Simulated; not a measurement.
# ZrBrN: one candidate structure

Where does ZrBrN go from the start given, InTeBr type (P2_1/c, No. 14)?

Computed with an electronic-structure code (DFT PBE, scalar-relativistic, plane waves, PAW, unless a step's input says otherwise).

## (1) The starting structure

The structure is monoclinic, space group P2_1/c (No. 14). Conventional cell: a = 6.262 Å, b = 6.455 Å, c = 7.108 Å, α = 90.00°, β = 117.61°, γ = 90.00°. Around Zr (site symmetry 1) lie 1 N at 2.15 Å and 3 Br at 2.36 to 2.41 Å. Around Br (site symmetry 1) lie 3 Zr at 2.36 to 2.41 Å. N (site symmetry 1) is surrounded by 1 Zr at 2.15 Å.

As a file:

```
CELL_PARAMETERS angstrom
6.26158 0.00000 0.00000
0.00000 6.45496 0.00000
-3.29399 0.00000 6.29814
ATOMIC_POSITIONS crystal
Zr 0.97560 0.30060 0.11810
Zr 0.02440 0.80060 0.38190
Zr 0.02440 0.69940 0.88190
Zr 0.97560 0.19940 0.61810
Br 0.21720 0.13080 0.44140
Br 0.78280 0.63080 0.05860
Br 0.78280 0.86920 0.55860
Br 0.21720 0.36920 0.94140
N 0.68330 0.10260 0.91630
N 0.31670 0.60260 0.58370
N 0.31670 0.89740 0.08370
N 0.68330 0.39740 0.41630
```

## (2) A first look at the start

Contents of input.yaml:

```yaml
crystal:
  lattice:
    - [6.2615790475, 0.0, 0.0]
    - [0.0, 6.4549638698, 0.0]
    - [-3.2939909793, 0.0, 6.2981432615]
  atoms:
    - { symbol: Zr, position: [0.9756, 0.3006, 0.1181] }
    - { symbol: Zr, position: [0.0244, 0.8006, 0.3819] }
    - { symbol: Zr, position: [0.0244, 0.6994, 0.8819] }
    - { symbol: Zr, position: [0.9756, 0.1994, 0.6181] }
    - { symbol: Br, position: [0.2172, 0.1308, 0.4414] }
    - { symbol: Br, position: [0.7828, 0.6308, 0.0586] }
    - { symbol: Br, position: [0.7828, 0.8692, 0.5586] }
    - { symbol: Br, position: [0.2172, 0.3692, 0.9414] }
    - { symbol: "N", position: [0.6833, 0.1026, 0.9163] }
    - { symbol: "N", position: [0.3167, 0.6026, 0.5837] }
    - { symbol: "N", position: [0.3167, 0.8974, 0.0837] }
    - { symbol: "N", position: [0.6833, 0.3974, 0.4163] }
basis:
  ecutwfc: 420
kpoints:
  mp_grid: { grid: [4, 4, 4] }
hamiltonian:
  xc: pbe
scf:
  occupations: { method: gaussian, width: 0.1 }
  lower_state_search: "off"
output:
  forces: true
  stress: true
  eigenvalues: true
```

Command:

```sh
$ dft run input.yaml --threads 1 --pin off --max-ram 2560MiB --backend cpu --events-out ev --progress --plain --runs-dir out
```

Log (excerpt; [...] marks lines left out):

```text
Warning: RAYON_NUM_THREADS=1 ignored (pool sized by the plan → 1); use --threads N
[...]
Pseudopotentials: kind: paw
Pseudopotential: Zr, paw, valence charge 12, recommended cutoff 420 eV (normal), Zr.paw
Pseudopotential: Br, paw, valence charge 7, recommended cutoff 420 eV (normal), Br.paw
Pseudopotential: N, paw, valence charge 5, recommended cutoff 420 eV (normal), N.paw
Functional definition: PBE
[...]
Crystal: 12 atoms, lattice volume = 254.560 Å³
Basis set: ecut = 420 eV, 4961 PW (Γ), exchange–correlation on 90×90×96 points (8 copies of the dense FFT grid, shifted against one another)
Bands: 60, of which v1, the nominal top of the filled ones, is band 48 counted from 1 (47 counted from 0)
Symmetry: 4 space group operations
[...]
Entropy (-TS):   -0.013519 eV (-1.127 meV/atom)
Fermi energy:    7.568635 eV
[...]
--- Forces (eV/Å), atoms counted from 1 ---
  atom   1  Zr    -4.48694284    -5.06404060    -3.19004879
  atom   2  Zr     4.48694284    -5.06404060     3.19004879
  atom   3  Zr     4.48694284     5.06404060     3.19004879
  atom   4  Zr    -4.48694284     5.06404060    -3.19004879
  atom   5  Br     4.99379679     0.38962591     3.05028761
  atom   6  Br    -4.99379679     0.38962591    -3.05028761
  atom   7  Br    -4.99379679    -0.38962591    -3.05028761
  atom   8  Br     4.99379679    -0.38962591     3.05028761
[...]
--- Stress (GPa, compression-positive) ---
        6.831855       0.000000      -8.743929
        0.000000      15.296224      -0.000000
       -8.743929      -0.000000      13.412517
  P = ⅓ Tr σ = 11.8469 GPa (118.469 kbar)
--- Band table (eV; the first three rows and the last of 30) ---
[...]
```

Run time: 26 s. Hardware: 1 thread of Arm Neoverse V2, shared host; peak memory 0.65 GiB.

Read-out: pressure 11.8 GPa, largest force 7.48 eV/Å, gap on this mesh none (metal). With stress or forces this large, a rough relaxation on a coarse mesh goes ahead of the careful one.

## (3) Rough relaxation on the coarse mesh

Changes to input.yaml since step 2:

```diff
@@ -31 +31,6 @@
   eigenvalues: true
+relax:
+  adjacent_minimum: "off"
+  f_tol: 0.04
+  max_steps: 70
+  cell: { stress_tol: 0.4 }
```

Command:

```sh
$ dft run input.yaml --threads 1 --pin off --max-ram 2560MiB --backend cpu --events-out ev --progress --plain --runs-dir out
```

Log:

```text
Warning: RAYON_NUM_THREADS=1 ignored (pool sized by the plan → 1); use --threads N
Engine: dft, aarch64-unknown-linux-gnu
[... 5 set-up lines as earlier in the session ...]
  parameter kappa = 0.804
  parameter beta = 0.06672455060314922
  exchange = pbe_x(kappa = kappa, mu = beta*pi^2/3)
  correlation = pbe_c(beta = beta)
Crystal: 12 atoms, lattice volume = 254.560 Å³
Basis set: ecut = 420 eV, 4961 PW (Γ), exchange–correlation on 90×90×96 points (8 copies of the dense FFT grid, shifted against one another)
Bands: 60, of which v1, the nominal top of the filled ones, is band 48 counted from 1 (47 counted from 0)
[... 1 set-up line as earlier in the session ...]
Space group: P21/c (ITA 14), of the structure as read, at distance tolerance 6.3e-5 Å
k-points: 30 of 64
Non-local potential: Zr, projectors of the file, l = 0: 3, l = 1: 2, l = 2: 2, l = 3: 2
Non-local potential: Br, projectors of the file, l = 0: 2, l = 1: 2, l = 2: 2
Non-local potential: N, projectors of the file, l = 0: 2, l = 1: 2, l = 2: 1
PAW form: soft (Blöchl's): semilocal exchange-correlation on the pseudo side does not see the compensation charge
PAW one-centre angular grid: Zr, 590 points (default); XC on 64 Gauss nodes
PAW one-centre angular grid: Br, 110 points (default); XC on 64 Gauss nodes
PAW one-centre angular grid: N, 110 points (default); XC on 64 Gauss nodes
Initial density: superposition of atomic densities (neutral atoms: chi_scale 0, normalization atom), corrected by the library's trained network
Initial wavefunctions: pseudopotential atomic-orbital guess
Functional: x = pbe(κ = 0.804, μ = 0.2195149727645171), c = pbe(β = 0.06672455060314922)
SCF iter   1: F=—  HF=-29395.766453 eV  |F-HF|=—  |Δ(HF+E_count)|=         —  Δρ=1.21e-2  dr2=6.05e-1  ethr=1.77e-3  ⟨swp⟩=6.7  Hψ=7955  notcnv=0
preconditioner: auto → LDOS  [metal: Δε(μ)=0.071 eV  Ē_g=8.225 eV  σ=0.100 eV  W_gap=0.38  n_scr=62 (ndim 8)  ℏωp=18.6 eV  f_vac=0.017  D(μ)=3.95/eV (n_scr^D=20)  β→1.0]
SCF iter   2: F=—  HF=-29395.840789 eV  |F-HF|=—  |Δ(HF+E_count)|=   7.43e-2  Δρ=1.66e-2  dr2=1.55e0  ethr=6.30e-4  ⟨swp⟩=2.5  Hψ=3201  notcnv=0  defer=163  recentre
preconditioner: auto → Resta (q_TF=auto, 2.319 Å⁻¹)  ε∞=6.1  [insulator: Δε(μ)=0.154 eV  Ē_g=8.260 eV  σ=0.100 eV  W_gap=0.68  n_scr=62 (ndim 8)  ℏωp=18.6 eV  f_vac=0.017  D(μ)=0.65/eV (n_scr^D=0)  ε∞_Penn≈6.1  β→0.5]
SCF iter   3: F=—  HF=-29395.713387 eV  |F-HF|=—  |Δ(HF+E_count)|=   1.27e-1  Δρ=4.36e-3  dr2=7.53e-2  ethr=6.30e-4  ⟨swp⟩=2.0  Hψ=2254  notcnv=0  defer=163
SCF iter   4: F=—  HF=-29395.708864 eV  |F-HF|=—  |Δ(HF+E_count)|=   4.52e-3  Δρ=1.03e-3  dr2=4.79e-3  ethr=7.85e-5  ⟨swp⟩=1.0  Hψ=2070  notcnv=0  defer=25
SCF iter   5: F=—  HF=-29395.708902 eV  |F-HF|=—  |Δ(HF+E_count)|=   3.82e-5  Δρ=3.14e-4  dr2=3.78e-4  ethr=4.99e-6  ⟨swp⟩=2.0  Hψ=2456  notcnv=0  defer=25
SCF iter   6: F=—  HF=-29395.708921 eV  |F-HF|=—  |Δ(HF+E_count)|=   1.89e-5  Δρ=8.86e-5  dr2=2.07e-5  ethr=3.93e-7  ⟨swp⟩=1.9  Hψ=2121  notcnv=0  defer=25
SCF iter   7: F=—  HF=-29395.708785 eV  |F-HF|=—  |Δ(HF+E_count)|=   1.36e-4  Δρ=2.01e-5  dr2=1.92e-6  ethr=2.16e-8  ⟨swp⟩=2.0  Hψ=2471  notcnv=0  defer=25
SCF iter   8: F=—  HF=-29395.708786 eV  |F-HF|=—  |Δ(HF+E_count)|=   9.54e-7  Δρ=7.57e-6  dr2=3.48e-7  ethr=2.00e-9  ⟨swp⟩=2.7  Hψ=2669  notcnv=0  defer=25
SCF iter   9: F=-29395.708786 eV  HF=-29395.708786 eV  |F-HF|=4.02e-8  |Δ(HF+E_count)|=   7.38e-8  Δρ=3.20e-6  dr2=5.05e-8  ethr=1.04e-10  ⟨swp⟩=11.3  Hψ=7269  notcnv=0
SCF 1 converged in 9 iterations: F = -29395.708786 eV  dr2 = 5.05e-8
relax step   1: F+E_penalty+E_count = -29395.70878585 eV  Δ(F+E_penalty+E_count) = +0.000e0 eV  max|allowed force component| = 5.064e0 eV/Å  Δτ_max = 0.0000 Å  P = +11.847 GPa  Ω = 254.560 Å³  (9 SCF iters, dr2 threshold 1.00e-7 eV, accepted)
[... from here on, the SCF cycles and remarks between the steps are left out ...]
relax step   2: F+E_penalty+E_count = -29405.39530747 eV  Δ(F+E_penalty+E_count) = -9.687e0 eV  max|allowed force component| = 2.183e0 eV/Å  Δτ_max = 0.1948 Å  P = +2.753 GPa  Ω = 267.187 Å³  energy of the carried Pulay correction = -1.224e-2 eV  (8 SCF iters, dr2 threshold 1.20e-6 eV, accepted)
relax step   3: F+E_penalty+E_count = -29406.56729995 eV  Δ(F+E_penalty+E_count) = -1.172e0 eV  max|allowed force component| = 3.776e0 eV/Å  Δτ_max = 0.1946 Å  P = +9.095 GPa  Ω = 281.227 Å³  energy of the carried Pulay correction = -2.518e-2 eV  (8 SCF iters, dr2 threshold 1.20e-6 eV, accepted)
relax step   4: F+E_penalty+E_count = -29408.52641372 eV  Δ(F+E_penalty+E_count) = -1.959e0 eV  max|allowed force component| = 8.758e-1 eV/Å  Δτ_max = 0.1944 Å  P = +0.583 GPa  Ω = 284.787 Å³  energy of the carried Pulay correction = -2.835e-2 eV  (8 SCF iters, dr2 threshold 1.20e-6 eV, accepted)
relax step   5: F+E_penalty+E_count = -29410.05264160 eV  Δ(F+E_penalty+E_count) = -1.526e0 eV  max|allowed force component| = 1.306e0 eV/Å  Δτ_max = 0.1950 Å  P = -1.684 GPa  Ω = 284.136 Å³  energy of the carried Pulay correction = -2.777e-2 eV  (8 SCF iters, dr2 threshold 1.20e-6 eV, accepted)
relax step   6: F+E_penalty+E_count = -29412.35345515 eV  Δ(F+E_penalty+E_count) = -2.301e0 eV  max|allowed force component| = 1.476e0 eV/Å  Δτ_max = 0.1757 Å  P = -1.178 GPa  Ω = 284.482 Å³  energy of the carried Pulay correction = -2.808e-2 eV  (8 SCF iters, dr2 threshold 1.20e-6 eV, accepted)
relax step   7: F+E_penalty+E_count = -29413.17972039 eV  Δ(F+E_penalty+E_count) = -8.263e-1 eV  max|allowed force component| = 9.239e-1 eV/Å  Δτ_max = 0.1936 Å  P = +1.203 GPa  Ω = 296.533 Å³  energy of the carried Pulay correction = -3.853e-2 eV  (7 SCF iters, dr2 threshold 1.20e-6 eV, accepted)
relax step   8: F+E_penalty+E_count = -29413.86578873 eV  Δ(F+E_penalty+E_count) = -6.861e-1 eV  max|allowed force component| = 1.054e0 eV/Å  Δτ_max = 0.1903 Å  P = -0.352 GPa  Ω = 304.751 Å³  energy of the carried Pulay correction = -4.540e-2 eV  (8 SCF iters, dr2 threshold 1.20e-6 eV, accepted)
relax step   9: F+E_penalty+E_count = -29415.02657959 eV  Δ(F+E_penalty+E_count) = -1.161e0 eV  max|allowed force component| = 1.230e0 eV/Å  Δτ_max = 0.2000 Å  P = -0.358 GPa  Ω = 306.362 Å³  energy of the carried Pulay correction = -4.673e-2 eV  (7 SCF iters, dr2 threshold 1.20e-6 eV, accepted)
relax step  10: F+E_penalty+E_count = -29415.79409386 eV  Δ(F+E_penalty+E_count) = -7.675e-1 eV  max|allowed force component| = 5.624e-1 eV/Å  Δτ_max = 0.1946 Å  P = -1.926 GPa  Ω = 302.117 Å³  energy of the carried Pulay correction = -4.322e-2 eV  (7 SCF iters, dr2 threshold 1.20e-6 eV, accepted)
relax step  11: F+E_penalty+E_count = -29416.43412295 eV  Δ(F+E_penalty+E_count) = -6.400e-1 eV  max|allowed force component| = 5.925e-1 eV/Å  Δτ_max = 0.2000 Å  P = -1.635 GPa  Ω = 292.307 Å³  energy of the carried Pulay correction = -3.492e-2 eV  (8 SCF iters, dr2 threshold 1.20e-6 eV, accepted)
relax step  12: F+E_penalty+E_count = -29417.21115480 eV  Δ(F+E_penalty+E_count) = -7.770e-1 eV  max|allowed force component| = 4.858e-1 eV/Å  Δτ_max = 0.1911 Å  P = -0.562 GPa  Ω = 280.679 Å³  energy of the carried Pulay correction = -2.468e-2 eV  (8 SCF iters, dr2 threshold 1.20e-6 eV, accepted)
relax step  13: F+E_penalty+E_count = -29418.31484278 eV  Δ(F+E_penalty+E_count) = -1.104e0 eV  max|allowed force component| = 8.192e-1 eV/Å  Δτ_max = 0.1969 Å  P = -0.362 GPa  Ω = 268.983 Å³  energy of the carried Pulay correction = -1.393e-2 eV  (8 SCF iters, dr2 threshold 1.20e-6 eV, accepted)
relax step  14: F+E_penalty+E_count = -29419.43718877 eV  Δ(F+E_penalty+E_count) = -1.122e0 eV  max|allowed force component| = 8.464e-1 eV/Å  Δτ_max = 0.1953 Å  P = +2.231 GPa  Ω = 259.581 Å³  energy of the carried Pulay correction = -4.939e-3 eV  (7 SCF iters, dr2 threshold 1.20e-6 eV, accepted)
relax step  15: F+E_penalty+E_count = -29419.05661074 eV  Δ(F+E_penalty+E_count) = +3.806e-1 eV  max|allowed force component| = 2.195e0 eV/Å  Δτ_max = 0.1928 Å  P = +7.048 GPa  Ω = 259.695 Å³  energy of the carried Pulay correction = -5.050e-3 eV  (7 SCF iters, dr2 threshold 1.20e-6 eV, rejected (line search))
relax step  16: F+E_penalty+E_count = -29419.83836558 eV  Δ(F+E_penalty+E_count) = -4.012e-1 eV  max|allowed force component| = 3.940e-1 eV/Å  Δτ_max = 0.0805 Å  P = +0.994 GPa  Ω = 263.795 Å³  energy of the carried Pulay correction = -9.011e-3 eV  (9 SCF iters, accepted)
relax step  17: F+E_penalty+E_count = -29419.98722116 eV  Δ(F+E_penalty+E_count) = -1.489e-1 eV  max|allowed force component| = 3.302e-1 eV/Å  Δτ_max = 0.0845 Å  P = +1.356 GPa  Ω = 269.430 Å³  energy of the carried Pulay correction = -1.435e-2 eV  (7 SCF iters, dr2 threshold 1.20e-6 eV, accepted)
relax step  18: F+E_penalty+E_count = -29419.51242800 eV  Δ(F+E_penalty+E_count) = +4.748e-1 eV  max|allowed force component| = 1.151e0 eV/Å  Δτ_max = 0.1008 Å  P = -0.844 GPa  Ω = 278.951 Å³  energy of the carried Pulay correction = -2.312e-2 eV  (7 SCF iters, dr2 threshold 1.20e-6 eV, rejected (line search))
relax step  19: F+E_penalty+E_count = -29420.04032395 eV  Δ(F+E_penalty+E_count) = -5.310e-2 eV  max|allowed force component| = 5.355e-2 eV/Å  Δτ_max = 0.0544 Å  P = +0.230 GPa  Ω = 277.453 Å³  energy of the carried Pulay correction = -2.176e-2 eV  (8 SCF iters, accepted)
relax step  20: F+E_penalty+E_count = -29420.04341708 eV  Δ(F+E_penalty+E_count) = -3.093e-3 eV  max|allowed force component| = 1.922e-2 eV/Å  Δτ_max = 0.0161 Å  P = +0.045 GPa  Ω = 276.770 Å³  energy of the carried Pulay correction = -2.114e-2 eV  (6 SCF iters, dr2 threshold 4.27e-7 eV, accepted)
relax step  21: F+E_penalty+E_count = -29420.18998792 eV  Δ(F+E_penalty+E_count) = -1.466e-1 eV  max|allowed force component| = 1.889e-2 eV/Å  Δτ_max = 0.0000 Å  P = +0.615 GPa  Ω = 276.770 Å³  stress off target by 1.14e0 GPa  SCF on the basis re-selected at this cell (its energy is not comparable with the rows above)  (6 SCF iters)
relax step  22: F+E_penalty+E_count = -29420.22293266 eV  Δ(F+E_penalty+E_count) = -3.294e-2 eV  max|allowed force component| = 2.361e-2 eV/Å  Δτ_max = 0.0308 Å  P = +0.100 GPa  Ω = 283.289 Å³  energy of the carried Pulay correction = -6.632e-3 eV  (6 SCF iters, dr2 threshold 1.20e-6 eV, accepted)
relax step  23: F+E_penalty+E_count = -29420.23263651 eV  Δ(F+E_penalty+E_count) = -9.704e-3 eV  max|allowed force component| = 1.143e-1 eV/Å  Δτ_max = 0.0656 Å  P = +0.606 GPa  Ω = 291.828 Å³  energy of the carried Pulay correction = -1.722e-2 eV  (7 SCF iters, dr2 threshold 7.72e-7 eV, accepted)
relax step  24: F+E_penalty+E_count = -29420.23515699 eV  Δ(F+E_penalty+E_count) = -2.520e-3 eV  max|allowed force component| = 5.824e-2 eV/Å  Δτ_max = 0.0249 Å  P = +0.020 GPa  Ω = 296.889 Å³  energy of the carried Pulay correction = -2.469e-2 eV  (6 SCF iters, dr2 threshold 1.20e-6 eV, accepted)
relax step  25: F+E_penalty+E_count = -29420.23562774 eV  Δ(F+E_penalty+E_count) = -4.707e-4 eV  max|allowed force component| = 1.276e-2 eV/Å  Δτ_max = 0.0202 Å  P = -0.044 GPa  Ω = 298.228 Å³  energy of the carried Pulay correction = -2.672e-2 eV  (6 SCF iters, dr2 threshold 2.12e-7 eV, accepted)
relax step  26: F+E_penalty+E_count = -29420.27497605 eV  Δ(F+E_penalty+E_count) = -3.935e-2 eV  max|allowed force component| = 1.279e-2 eV/Å  Δτ_max = 0.0000 Å  P = -0.003 GPa  Ω = 298.228 Å³  stress off target by 1.98e-1 GPa  SCF on the basis re-selected at this cell (its energy is not comparable with the rows above)  (5 SCF iters)
basis re-selected at this cell: Δ(F+E_penalty+E_count) = -3.935e-2 eV, ΔP = +0.042 GPa vs the last step (what re-selecting the basis moved, of the pressure what is left beyond the Pulay correction that the steps carried, after the strain that the cell walked since its last selection, with what the two solves' SCF thresholds leave and, on support functions, any second-order correction that the steps lacked; it is no measure of the basis error at this ecutwfc). The dense FFT grid was sized anew with the basis: this SCF ran on 54×48×45 points, the steps before it on 48×48×45, so part of this shift can come from that change (see relax.cell in the input reference). This SCF's stress stands 1.98e-1 GPa from its target on what of the cell is left free (relax.cell.stress_tol is 4.00e-1 GPa) and its largest allowed force component is 1.28e-2 eV/Å (relax.f_tol is 4.00e-2 eV/Å): within both
SCF converged after 5 iterations
Free energy (F): -29420.274976 eV
Harris-Foulkes:  -29420.274976 eV  (|F-HF|=4.10e-9)
Internal energy: -29420.274976 eV  (E = F + TS)
E sigma→0 (E₀):  -29420.274976 eV
Fermi energy:    5.803187 eV
--- Per-component energies (eV) ---
  E_band       = -864.399830
  E_kinetic    = 2386.373209
  E_local      = -8198.728295  (includes V_loc(G=0)·N_el)
  E_nonlocal   = 775.957490
  E_hartree    = 3047.953130
  E_xc         = -1946.357948
  E_vxc        = -1484.723910  (∫ρ·V_xc dr)
  E_paw        = -21307.942517  (= ΣΔE_a)
  E_vpaw       = -439.186976  (= ΣTr[D̂ρ^β])
  E_aug_tail   = 0.000472  (compensation charges beyond the density's cutoff)
  E_ewald      = -4177.530518
  E_smearing   = -0.000000  (= −TS)
  E_closure    = -0.000000  (closes the sum)
  Σ components = -29420.274976   (vs F -29420.274976, Δ=0.00e0)
--- Forces (eV/Å), atoms counted from 1 ---
  atom   1  Zr    -0.00440726    -0.01278996     0.00538484
  atom   2  Zr     0.00440726    -0.01278996    -0.00538484
  atom   3  Zr     0.00440726     0.01278996    -0.00538484
  atom   4  Zr    -0.00440726     0.01278996     0.00538484
  atom   5  Br     0.00135922     0.00406359    -0.00184847
  atom   6  Br    -0.00135922     0.00406359     0.00184847
  atom   7  Br    -0.00135922    -0.00406359     0.00184847
  atom   8  Br     0.00135922    -0.00406359    -0.00184847
  atom   9  N      0.01253345    -0.00185683    -0.00979070
  atom  10  N     -0.01253345    -0.00185683     0.00979070
  atom  11  N     -0.01253345     0.00185683     0.00979070
  atom  12  N      0.01253345     0.00185683    -0.00979070
  max |Σ_I F_I| component: 3.47e-18 eV/Å
--- Stress (GPa, compression-positive) ---
        0.144211      -0.000000       0.122326
       -0.000000      -0.070198       0.000000
        0.122326       0.000000      -0.082539
  P = ⅓ Tr σ = -0.0028 GPa (-0.028 kbar)
--- Band table (eV; the first three rows and the last of 30) ---
  k-point 0: bands = ["-43.2168", "-43.1853", "-43.1528", "-43.1509", "-21.7456", "-21.4885", "-21.4363", "-21.4186", "-21.4177", "-21.4076", "-21.3629", "-21.3232", "-21.2726", "-21.1722", "-20.9649", "-20.9452", "-9.8387", "-9.5464", "-9.5243", "-9.4556", "-7.5305", "-7.1158", "-6.5512", "-6.1099", "0.8563", "0.9230", "1.0664", "1.3324", "1.4401", "1.8075", "1.8311", "1.8396", "2.0122", "2.0413", "2.1333", "2.3318", "2.4065", "2.7308", "2.7625", "3.0257", "3.3293", "3.4371", "3.7700", "3.9360", "4.2131", "4.4141", "4.4213", "4.4518", "7.2271", "7.8670", "7.9353", "8.0207", "8.3431", "8.4443", "8.6137", "8.7601", "8.8046", "9.2323", "9.3510", "9.4419"]
[... 3 lines left out ...]
--- Relaxed structure (24 steps of the walk, 22 accepted, 2 SCFs on fresh bases) ---
  F+E_penalty+E_count = -29420.27497605 eV   max|allowed force component| = 1.279e-2 eV/Å   (the final SCF, on the basis selected at the relaxed cell)
  cell:  # Å, volume = 298.2283 Å³
    - [7.607102986313591, -1.9836541653937498e-16, 0.595572277339948]
    - [-2.0449180423438438e-16, 7.027055512374973, 2.294778117767616e-16]
    - [-3.402772516106012, 3.282556394014442e-16, 5.3125886113062615]
  atoms:
    - { symbol: Zr, position: [1.0004916042053977, 0.3685577264593654, 0.3073471844195154] }
    - { symbol: Zr, position: [-0.0004916042053974418, 0.8685577264593656, 0.1926528155804846] }
    - { symbol: Zr, position: [-0.0004916042053974001, 0.6314422735406349, 0.6926528155804847] }
    - { symbol: Zr, position: [1.0004916042053977, 0.13144227354063448, 0.8073471844195155] }
    - { symbol: Br, position: [0.2810139610725077, 0.09823722740997197, 0.5841078128591761] }
    - { symbol: Br, position: [0.7189860389274924, 0.5982372274099724, -0.0841078128591762] }
    - { symbol: Br, position: [0.7189860389274926, 0.9017627725900279, 0.41589218714082393] }
    - { symbol: Br, position: [0.2810139610725076, 0.40176277259002796, 1.0841078128591761] }
    - { symbol: N, position: [0.9005396838039563, 0.14227994937498847, 1.046046613539863] }
    - { symbol: N, position: [0.0994603161960439, 0.6422799493749889, 0.4539533864601373] }
    - { symbol: N, position: [0.09946031619604397, 0.8577200506250113, -0.046046613539862766] }
    - { symbol: N, position: [0.9005396838039563, 0.35772005062501144, 0.5460466135398627] }
```

Wall time 14 min (1 thread of Arm Neoverse V2, shared host); peak memory 0.73 GiB.

Relaxation path:

```csv
step,E - E(step 1) (eV/cell),largest force component (eV/Å),pressure (GPa),volume (Å³)
1,0.0000,5.0640,11.85,254.56
2,-9.6865,2.1835,2.75,267.19
3,-10.8585,3.7763,9.10,281.23
4,-12.8176,0.8758,0.58,284.79
5,-14.3439,1.3057,-1.68,284.14
6,-16.6447,1.4757,-1.18,284.48
7,-17.4709,0.9239,1.20,296.53
8,-18.1570,1.0540,-0.35,304.75
9,-19.3178,1.2301,-0.36,306.36
10,-20.0853,0.5624,-1.93,302.12
11,-20.7253,0.5925,-1.64,292.31
12,-21.5024,0.4858,-0.56,280.68
13,-22.6061,0.8192,-0.36,268.98
14,-23.7284,0.8464,2.23,259.58
15,-23.3478,2.1950,7.05,259.69
16,-24.1296,0.3940,0.99,263.80
17,-24.2784,0.3302,1.36,269.43
18,-23.8036,1.1514,-0.84,278.95
19,-24.3315,0.0536,0.23,277.45
20,-24.3346,0.0192,0.05,276.77
21,-24.4812,0.0189,0.61,276.77
22,-24.5141,0.0236,0.10,283.29
23,-24.5239,0.1143,0.61,291.83
24,-24.5264,0.0582,0.02,296.89
25,-24.5268,0.0128,-0.04,298.23
26,-24.5662,0.0128,0.00,298.23
```

Step 1 is the start. Steps 21, 26 each repeat the geometry before them on a plane-wave basis chosen anew, so the energy can jump there without any move. Steps 15, 18 were tried and not accepted.

|  | before | after | change |
| --- | --- | --- | --- |
| a (Å) | 6.262 | 7.630 | +21.9 % |
| b (Å) | 6.455 | 7.027 | +8.9 % |
| c (Å) | 7.108 | 6.309 | -11.2 % |
| β (°) | 117.61 | 118.16 | +0.5 % |
| volume (Å³/atom) | 21.21 | 24.85 | +17.2 % |
| shortest distance (Å) | 2.146 | 1.985 | -7.5 % |
| space group (0.01 Å) | P2_1/c | P2_1/c | same |

The end holds layers, chains or molecules that no bond joins, and this functional has no dispersion term, so the space between them comes out too large.

The run keeps the 4 symmetry operations of the start, so it could not have lowered the symmetry.

(Part 1 of 2 ends here.)
